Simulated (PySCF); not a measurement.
# Ra(mal)2: how settings move a single point

Which settings matter for Ra(mal)2? Each run alters one on purpose. The structure is generated, not taken from experiment.

Program: PySCF 2.14.0. Level of theory: r2SCAN, Ra CRENBL with ECP78, O def2-SVP, C def2-SVP, H def2-SVP; scalar-relativistic core potentials, no spin–orbit coupling. These are calculated values, not measurements.

5 further runs of the same task are left out: 2 for a known fault of the program, 3 that didn't finish.

## Step 1: The system as given

17 atoms, charge 0, spin multiplicity 1.

Bond lengths: Ra1–O2 2.672 Å, Ra1–O3 2.672 Å, Ra1–O10 2.672 Å, Ra1–O11 2.672 Å, O2–C4 1.261 Å, O3–C5 1.261 Å, C4–C6 1.410 Å, C4–H7 1.117 Å, C5–C6 1.410 Å, C5–H8 1.117 Å, C6–H9 1.094 Å, O10–C12 1.261 Å, O11–C13 1.261 Å, C12–C14 1.410 Å, C12–H15 1.117 Å, C13–C14 1.410 Å, C13–H16 1.117 Å, C14–H17 1.094 Å. Angles: O2–Ra1–O3 67.2°, O2–Ra1–O10 133.9°, O2–Ra1–O11 133.9°, O3–Ra1–O10 133.9°, O3–Ra1–O11 133.9°, O10–Ra1–O11 67.2°, Ra1–O2–C4 136.1°, Ra1–O3–C5 136.1°, O2–C4–C6 127.7°, O2–C4–H7 117.1°, C6–C4–H7 115.3°, O3–C5–C6 127.7°, O3–C5–H8 117.1°, C6–C5–H8 115.3°, C4–C6–C5 125.3°, C4–C6–H9 117.3°, C5–C6–H9 117.3°, Ra1–O10–C12 136.1° and more.

As a file:

| atom | x (Å) | y (Å) | z (Å) |
| --- | --- | --- | --- |
| Ra1 | 0.00000 | 0.00000 | 0.00000 |
| O2 | 1.04543 | 1.04543 | 2.22557 |
| O3 | -1.04543 | -1.04543 | 2.22557 |
| C4 | 0.88547 | 0.88547 | 3.46572 |
| C5 | -0.88547 | -0.88547 | 3.46572 |
| C6 | 0.00000 | 0.00000 | 4.11284 |
| H7 | 1.51258 | 1.51258 | 4.14400 |
| H8 | -1.51258 | -1.51258 | 4.14400 |
| H9 | 0.00000 | 0.00000 | 5.20645 |
| O10 | 1.04543 | -1.04543 | -2.22557 |
| O11 | -1.04543 | 1.04543 | -2.22557 |
| C12 | 0.88547 | -0.88547 | -3.46572 |
| C13 | -0.88547 | 0.88547 | -3.46572 |
| C14 | 0.00000 | 0.00000 | -4.11284 |
| H15 | 1.51258 | -1.51258 | -4.14400 |
| H16 | -1.51258 | 1.51258 | -4.14400 |
| H17 | 0.00000 | 0.00000 | -5.20645 |

Formal oxidation states: Ra +2. Ligands: mal is a β-dialdehyde anion (malondialdehyde). An earlier session relaxed this geometry at r2SCAN, Ra CRENBL with ECP78, O def2-SVP, C def2-SVP, H def2-SVP (singlet, point group D2d).

The sound run used a (50, 194) grid (finer on f atoms), a threshold of 1e-8 and at most 55 cycles, and ended at -556.710320 Eh.

## Step 2: Altered run 1

run.py (the lines that set the calculation)

```python
mol = gto.M(atom='''
Ra     0.00000     0.00000     0.00000
O      1.04543     1.04543     2.22557
O     -1.04543    -1.04543     2.22557
C      0.88547     0.88547     3.46572
C     -0.88547    -0.88547     3.46572
C      0.00000     0.00000     4.11284
H      1.51258     1.51258     4.14400
H     -1.51258    -1.51258     4.14400
H      0.00000     0.00000     5.20645
O      1.04543    -1.04543    -2.22557
O     -1.04543     1.04543    -2.22557
C      0.88547    -0.88547    -3.46572
C     -0.88547     0.88547    -3.46572
C      0.00000     0.00000    -4.11284
H      1.51258    -1.51258    -4.14400
H     -1.51258     1.51258    -4.14400
H      0.00000     0.00000    -5.20645''',
    basis={'Ra': 'CRENBL', 'O': 'def2-SVP', 'C': 'def2-SVP', 'H': 'def2-SVP'},
    ecp={'Ra': 'CRENBL'},
    charge=0, spin=0)
mf = dft.RKS(mol, xc='R2SCAN')
mf.grids.atom_grid = (30, 86)
mf = mf.density_fit()  # fitting sets: Ra AutoAux, O def2-universal-JKFIT, C def2-universal-JKFIT, H def2-universal-JKFIT
mf.conv_tol = 1e-08; mf.max_cycle = 55
mf.kernel(dm0)  # dm0: free metal ions and neutral atoms
```

Run with:

```
$ OMP_NUM_THREADS=4 python run.py
```

The program printed:

```text
init E= -565.644122761068
  HOMO = -0.176556144380873  LUMO = -0.113546267232461  gap/eV = 1.71459
cycle= 1 E= -556.282664408482  delta_E= 9.36  |g|= 1.28  |ddm|= 5.58
  HOMO = -0.119897983954237  LUMO = -0.0491514307052715  gap/eV = 1.92511
cycle= 2 E= -553.680962980001  delta_E=  2.6  |g|= 3.71  |ddm|= 6.51
  HOMO = -0.213956038666501  LUMO = -0.0894217576752346  gap/eV = 3.38875
cycle= 3 E= -556.67407919584  delta_E= -2.99  |g|= 0.391  |ddm|= 4.72
  HOMO = -0.193303692359996  LUMO = -0.0558725567980288  gap/eV = 3.73969
cycle= 4 E= -556.701347735395  delta_E= -0.0273  |g|= 0.186  |ddm|= 0.893
  HOMO = -0.196833561082965  LUMO = -0.0656567184719622  gap/eV = 3.56950
cycle= 5 E= -556.709403212346  delta_E= -0.00806  |g|= 0.0359  |ddm|= 0.246
  HOMO = -0.199493636588736  LUMO = -0.0660671486684045  gap/eV = 3.63072
cycle= 6 E= -556.709710755197  delta_E= -0.000308  |g|= 0.00847  |ddm|= 0.0555
  HOMO = -0.198569998441477  LUMO = -0.0654159398508081  gap/eV = 3.62331
cycle= 7 E= -556.709729828548  delta_E= -1.91e-05  |g|= 0.00137  |ddm|= 0.0123
  HOMO = -0.19868686770768  LUMO = -0.0655316428116945  gap/eV = 3.62334
cycle= 8 E= -556.709730377929  delta_E= -5.49e-07  |g|= 0.000211  |ddm|= 0.00356
  HOMO = -0.198689722457952  LUMO = -0.0655351985574605  gap/eV = 3.62332
cycle= 9 E= -556.709730390967  delta_E= -1.3e-08  |g|= 2.02e-05  |ddm|= 0.000452
  HOMO = -0.198689255875357  LUMO = -0.0655345851581593  gap/eV = 3.62332
cycle= 10 E= -556.709730391072  delta_E= -1.05e-10  |g|= 2.12e-06  |ddm|= 4.34e-05
  HOMO = -0.198689469545781  LUMO = -0.0655348812919592  gap/eV = 3.62332
Extra cycle  E= -556.709730391075  delta_E= -2.73e-12  |g|= 3.55e-06  |ddm|= 1.09e-05
converged SCF energy = -556.709730391075
```

It took 8 s on 4 threads of Arm Neoverse V2, shared host.

Changed: the integration grid, to (30, 86). It converges in 10 cycles, +0.016 eV from the sound run, with a largest force component of 0.07 eV/Å. The setting is unsound, so these numbers aren't the compound's.

## Step 3: Altered run 2

run.py (the lines that set the calculation), as its differences from that of step 2:

```diff
@@ -22,5 +22,5 @@
 mf = dft.RKS(mol, xc='R2SCAN')
-mf.grids.atom_grid = (30, 86)
+mf.grids.atom_grid = (50, 194)
 mf = mf.density_fit()  # fitting sets: Ra AutoAux, O def2-universal-JKFIT, C def2-universal-JKFIT, H def2-universal-JKFIT
 mf.conv_tol = 1e-08; mf.max_cycle = 55
-mf.kernel(dm0)  # dm0: free metal ions and neutral atoms
+mf.kernel(dm0)  # dm0: smeared density
```

Run with:

```
$ OMP_NUM_THREADS=4 python run.py
```

The program printed:

```text
init E= -556.603822980062
  HOMO = -0.210410284642898  LUMO = -0.0740510837849069  gap/eV = 3.71052
cycle= 1 E= -556.708232967188  delta_E= -0.104  |g|= 0.0992  |ddm|= 0.413
  HOMO = -0.189901210554641  LUMO = -0.0627807772281794  gap/eV = 3.45912
cycle= 2 E= -556.703309520327  delta_E= 0.00492  |g|= 0.187  |ddm|= 0.355
  HOMO = -0.19784238180888  LUMO = -0.0657092611144919  gap/eV = 3.59553
cycle= 3 E= -556.710005612087  delta_E= -0.0067  |g|= 0.035  |ddm|= 0.22
  HOMO = -0.199057031710972  LUMO = -0.0659834563575309  gap/eV = 3.62112
cycle= 4 E= -556.710314719391  delta_E= -0.000309  |g|= 0.00453  |ddm|= 0.0455
  HOMO = -0.199125184921538  LUMO = -0.0662196469760617  gap/eV = 3.61654
cycle= 5 E= -556.71031912464  delta_E= -4.41e-06  |g|= 0.00165  |ddm|= 0.00921
  HOMO = -0.199039140991852  LUMO = -0.0660929037087811  gap/eV = 3.61765
cycle= 6 E= -556.710319810634  delta_E= -6.86e-07  |g|= 0.000296  |ddm|= 0.00321
  HOMO = -0.199067605251946  LUMO = -0.0661270412323515  gap/eV = 3.61750
cycle= 7 E= -556.710319837374  delta_E= -2.67e-08  |g|= 4.22e-05  |ddm|= 0.000631
  HOMO = -0.19906594940099  LUMO = -0.0661250201247187  gap/eV = 3.61751
cycle= 8 E= -556.710319837867  delta_E= -4.93e-10  |g|= 7.87e-06  |ddm|= 0.000113
  HOMO = -0.199065571346079  LUMO = -0.0661247182534794  gap/eV = 3.61750
Extra cycle  E= -556.710319837866  delta_E= 4.55e-13  |g|= 7.84e-06  |ddm|= 2.41e-05
converged SCF energy = -556.710319837866
```

Wall time 12 s (4 threads of Arm Neoverse V2, shared host).

Changed: the starting guess (smeared density). It converges in 8 cycles, at the sound run's energy within 0.001 eV, with a largest force component of 0.00 eV/Å. The result survives the change.

## Step 4: Altered run 3

run.py (the lines that set the calculation), as its differences from that of step 3:

```diff
@@ -24,3 +24,3 @@
 mf = mf.density_fit()  # fitting sets: Ra AutoAux, O def2-universal-JKFIT, C def2-universal-JKFIT, H def2-universal-JKFIT
-mf.conv_tol = 1e-08; mf.max_cycle = 55
-mf.kernel(dm0)  # dm0: smeared density
+mf.conv_tol = 1e-05; mf.max_cycle = 55
+mf.kernel(dm0)  # dm0: free metal ions and neutral atoms
```

Run with:

```
$ OMP_NUM_THREADS=4 python run.py
```

The program printed:

```text
init E= -565.648095367787
  HOMO = -0.176651618934211  LUMO = -0.113401855979366  gap/eV = 1.72111
cycle= 1 E= -556.282381356267  delta_E= 9.37  |g|= 1.29  |ddm|= 5.57
  HOMO = -0.119620229568949  LUMO = -0.0501306141335587  gap/eV = 1.89091
cycle= 2 E= -553.678349827145  delta_E=  2.6  |g|= 3.71  |ddm|= 6.53
  HOMO = -0.214614555518329  LUMO = -0.0901620081569232  gap/eV = 3.38653
cycle= 3 E= -556.674291692966  delta_E=   -3  |g|= 0.393  |ddm|= 4.73
  HOMO = -0.192988768363563  LUMO = -0.0563743136634356  gap/eV = 3.71747
cycle= 4 E= -556.701941610024  delta_E= -0.0276  |g|= 0.186  |ddm|= 0.901
  HOMO = -0.197222044686492  LUMO = -0.0662560200219926  gap/eV = 3.56377
cycle= 5 E= -556.70998254831  delta_E= -0.00804  |g|= 0.0364  |ddm|= 0.248
  HOMO = -0.199868460982067  LUMO = -0.0666603699752862  gap/eV = 3.62478
cycle= 6 E= -556.7102998479  delta_E= -0.000317  |g|= 0.00855  |ddm|= 0.0563
  HOMO = -0.1989411549704  LUMO = -0.0660019038309234  gap/eV = 3.61746
cycle= 7 E= -556.710319262417  delta_E= -1.94e-05  |g|= 0.00139  |ddm|= 0.0124
  HOMO = -0.199063261591344  LUMO = -0.0661217148513641  gap/eV = 3.61752
cycle= 8 E= -556.710319824397  delta_E= -5.62e-07  |g|= 0.000213  |ddm|= 0.00359
  HOMO = -0.199062967993433  LUMO = -0.0661234845039094  gap/eV = 3.61747
Extra cycle  E= -556.710319821676  delta_E= 2.72e-09  |g|= 0.000245  |ddm|= 0.000887
converged SCF energy = -556.710319821676
```

It took 12 s on 4 threads of Arm Neoverse V2, shared host.

Changed: the SCF threshold (1e-05). It converges in 8 cycles, at the sound run's energy within 0.001 eV, with a largest force component of 0.00 eV/Å. The result survives the change.

## Step 5: Altered run 4

run.py (the lines that set the calculation), as its differences from that of step 4:

```diff
@@ -11,3 +11,3 @@
 O      1.04543    -1.04543    -2.22557
-O     -1.04543     1.04543    -2.22557
+O     -0.19563     0.19563    -0.41648
 C      0.88547    -0.88547    -3.46572
@@ -24,3 +24,3 @@
 mf = mf.density_fit()  # fitting sets: Ra AutoAux, O def2-universal-JKFIT, C def2-universal-JKFIT, H def2-universal-JKFIT
-mf.conv_tol = 1e-05; mf.max_cycle = 55
+mf.conv_tol = 1e-08; mf.max_cycle = 86
 mf.kernel(dm0)  # dm0: free metal ions and neutral atoms
```

Run with:

```
$ OMP_NUM_THREADS=4 python run.py
```

The program printed:

```text
init E= -514.281939009904
  HOMO = -0.168113120605868  LUMO = -0.164276533166664  gap/eV = 0.10440
cycle= 1 E= -528.774536540549  delta_E= -14.5  |g|= 2.72  |ddm|= 47.8
  HOMO = -0.0945480925500498  LUMO = -0.0867235083446316  gap/eV = 0.21292
cycle= 2 E= -522.19849791336  delta_E= 6.58  |g|= 4.82  |ddm|= 33.9
  HOMO = -0.102578581820839  LUMO = -0.0745033384294988  gap/eV = 0.76397
cycle= 3 E= -525.83499013573  delta_E= -3.64  |g|= 2.98  |ddm|= 56.8
  HOMO = -0.127154024367259  LUMO = -0.108346480812765  gap/eV = 0.51178
cycle= 4 E= -527.998059564733  delta_E= -2.16  |g|= 1.99  |ddm|= 23.3
  HOMO = -0.137397980065413  LUMO = -0.134687732968926  gap/eV = 0.07375
cycle= 5 E= -529.9533216054  delta_E= -1.96  |g|= 1.13  |ddm|= 23.1
  HOMO = -0.116880818456313  LUMO = -0.114967929140616  gap/eV = 0.05205
cycle= 6 E= -529.684885531066  delta_E= 0.268  |g|= 1.09  |ddm|= 33.4
  HOMO = -0.17559508249915  LUMO = -0.12645993948577  gap/eV = 1.33704
cycle= 7 E= -530.248884746534  delta_E= -0.564  |g|= 0.612  |ddm|= 37.4
  HOMO = -0.161770320625493  LUMO = -0.116450072723763  gap/eV = 1.23323
cycle= 8 E= -530.390347487224  delta_E= -0.141  |g|= 0.245  |ddm|= 10.4
  HOMO = -0.145130410486306  LUMO = -0.119027324269905  gap/eV = 0.71030
cycle= 9 E= -530.397467243926  delta_E= -0.00712  |g|= 0.199  |ddm|= 1.61
  HOMO = -0.14623402261676  LUMO = -0.112260031517918  gap/eV = 0.92448
cycle= 10 E= -530.408829424719  delta_E= -0.0114  |g|= 0.0784  |ddm|= 1.23
  HOMO = -0.142964925001529  LUMO = -0.1152713036221  gap/eV = 0.75358
cycle= 11 E= -530.410633061061  delta_E= -0.0018  |g|= 0.0249  |ddm|= 0.653
  HOMO = -0.142934006080718  LUMO = -0.114758274543159  gap/eV = 0.76670
cycle= 12 E= -530.410748617139  delta_E= -0.000116  |g|= 0.0119  |ddm|= 0.378
  HOMO = -0.142729601595832  LUMO = -0.115009294483651  gap/eV = 0.75431
cycle= 13 E= -530.410776805405  delta_E= -2.82e-05  |g|= 0.00506  |ddm|= 0.211
  HOMO = -0.142745786424697  LUMO = -0.115039206845816  gap/eV = 0.75393
cycle= 14 E= -530.410782014447  delta_E= -5.21e-06  |g|= 0.00164  |ddm|= 0.0971
  HOMO = -0.142782969237583  LUMO = -0.114940810257931  gap/eV = 0.75762
cycle= 15 E= -530.410782966341  delta_E= -9.52e-07  |g|= 0.000614  |ddm|= 0.0522
  HOMO = -0.14286449637483  LUMO = -0.114933693405033  gap/eV = 0.76004
cycle= 16 E= -530.410783092615  delta_E= -1.26e-07  |g|= 0.000202  |ddm|= 0.0126
  HOMO = -0.142852063104858  LUMO = -0.114942947265423  gap/eV = 0.75945
cycle= 17 E= -530.410783108812  delta_E= -1.62e-08  |g|= 3.79e-05  |ddm|= 0.00508
  HOMO = -0.142853300319459  LUMO = -0.114943462060282  gap/eV = 0.75947
cycle= 18 E= -530.41078310905  delta_E= -2.39e-10  |g|= 2.37e-05  |ddm|= 0.00168
  HOMO = -0.142852676746919  LUMO = -0.114945405280359  gap/eV = 0.75940
Extra cycle  E= -530.410783108299  delta_E= 7.51e-10  |g|= 6.28e-05  |ddm|= 0.00102
converged SCF energy = -530.410783108299
```

Wall time 19 s (4 threads of Arm Neoverse V2, shared host).

Changed: one atom's place (atom 11 put 0.5 Å from the metal); the cycle limit is 86. It converges in 18 cycles, +715.647 eV from the sound run, with a largest force component of 2390.56 eV/Å. The setting is unsound, so these numbers aren't the compound's.

## Step 6: Side by side

| run | changed | ending | energy change (eV) | cycles | time | usable |
| --- | --- | --- | --- | --- | --- | --- |
| 1 | the integration grid | converged | +0.016 | 10 | 8 s | no |
| 2 | the starting guess | converged | 0.000 | 8 | 12 s | yes |
| 3 | the SCF threshold | converged | 0.000 | 8 | 12 s | yes |
| 4 | one atom's place | converged | +715.647 | 18 | 19 s | no |

2 of 4 altered runs give a usable result. 2 ended normally with numbers unfit to quote.
